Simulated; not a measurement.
A first try at an atomisation energy of AlBrH6Si2, SMILES [AlH2][SiH]([SiH3])Br, using the Python package of the program (0.2.0).

Script `run_tae.py`:
```python
"""Energy to split AlBrH6Si2 into its atoms."""

from collections import Counter

import dft as az


def energy_of(molecule, charge=0, unpaired=0):
    calc = molecule.calculation().basis(gaussian="def2-TZVP").functional("pbe")
    if charge:
        calc = calc.charge(charge)
    if unpaired:
        calc = calc.spin("collinear", total=unpaired)
    report = calc.run(threads=1, backend="cpu").report
    if report["published_state_doubts"]:
        print("  doubts:", report["published_state_doubts"])
    return report["free_energy_ev"]


def main() -> None:
    geometry = (
        az.Crystal.molecule()
        .atom("Al", (-1.293, 1.5191, 0.4925))
        .atom("Si", (-0.3075, -0.0817, -0.8574))
        .atom("Si", (1.329, -1.0109, 0.2862))
        .atom("Br", (-1.7373, -1.6508, -1.4136))
        .atom("H", (-2.5764, 2.3882, -0.1103))
        .atom("H", (-0.8068, 1.8525, 1.9591))
        .atom("H", (0.2585, 0.5439, -2.0733))
        .atom("H", (2.0512, -2.024, -0.5312))
        .atom("H", (0.8229, -1.6112, 1.5621))
        .atom("H", (5.21973, 0.05922, 1.53749))
    )

    # unpaired electrons of the ground-state atoms
    unpaired = {"Al": 1, "Si": 2, "Br": 1, "H": 1}
    counts = Counter(site.symbol for site in geometry.cartesian_sites)
    atom_energy = {s: energy_of(az.Crystal.molecule().atom(s, (0, 0, 0)), 0, unpaired[s]) for s in counts}
    whole = energy_of(geometry, 0, 0)
    for s, e in atom_energy.items():
        print(f"{s:2s} x{counts[s]}  {e:14.5f} eV")
    print(f"AlBrH6Si2: {whole:.5f} eV")
    split = sum(counts[s] * e for s, e in atom_energy.items()) - whole
    print(f"atomisation energy (no zero-point term): {23.060548 * split:.1f} kcal/mol, {split / sum(counts.values()):.3f} eV an atom")


if __name__ == "__main__":
    main()
```

```console
$ python run_tae.py
Al x1     -6591.34854 eV
Si x2     -7870.15470 eV
Br x1    -70034.50860 eV
H  x6       -13.59523 eV
AlBrH6Si2: -92469.67400 eV
atomisation energy (no zero-point term): 505.9 kcal/mol, 2.194 eV an atom
```

No error stopped it. What is wrong with the input all the same?

The fault: one atom is pulled far from the rest. Mended:

```diff
--- before
+++ after
@@ -31,3 +31,3 @@
         .atom("H", (0.8229, -1.6112, 1.5621))
-        .atom("H", (5.21973, 0.05922, 1.53749))
+        .atom("H", (2.3425, 0.0237, 0.6888))
     )
```

After the fix:

```console
$ python run_tae.py
Al x1     -6591.34854 eV
Si x2     -7870.15470 eV
Br x1    -70034.50860 eV
H  x6       -13.59523 eV
AlBrH6Si2: -92474.43747 eV
atomisation energy (no zero-point term): 615.7 kcal/mol, 2.670 eV an atom
```

Notes:
- Total energies depend on the basis set; only differences at equal settings carry meaning.
- The geometry is a force-field or estimated start, not a minimum of this method, and the basis set is short of its limit. All parts are taken at fixed geometry, without zero-point energy.
- The spin-orbit lowering of heavy atoms is left out.
- Wall time of the script: 5.1 s on 1 thread of INTEL(R) XEON(R) PLATINUM 8581C CPU @ 2.30GHz (Emerald Rapids), on a shared host, peak memory 0.33 GiB.
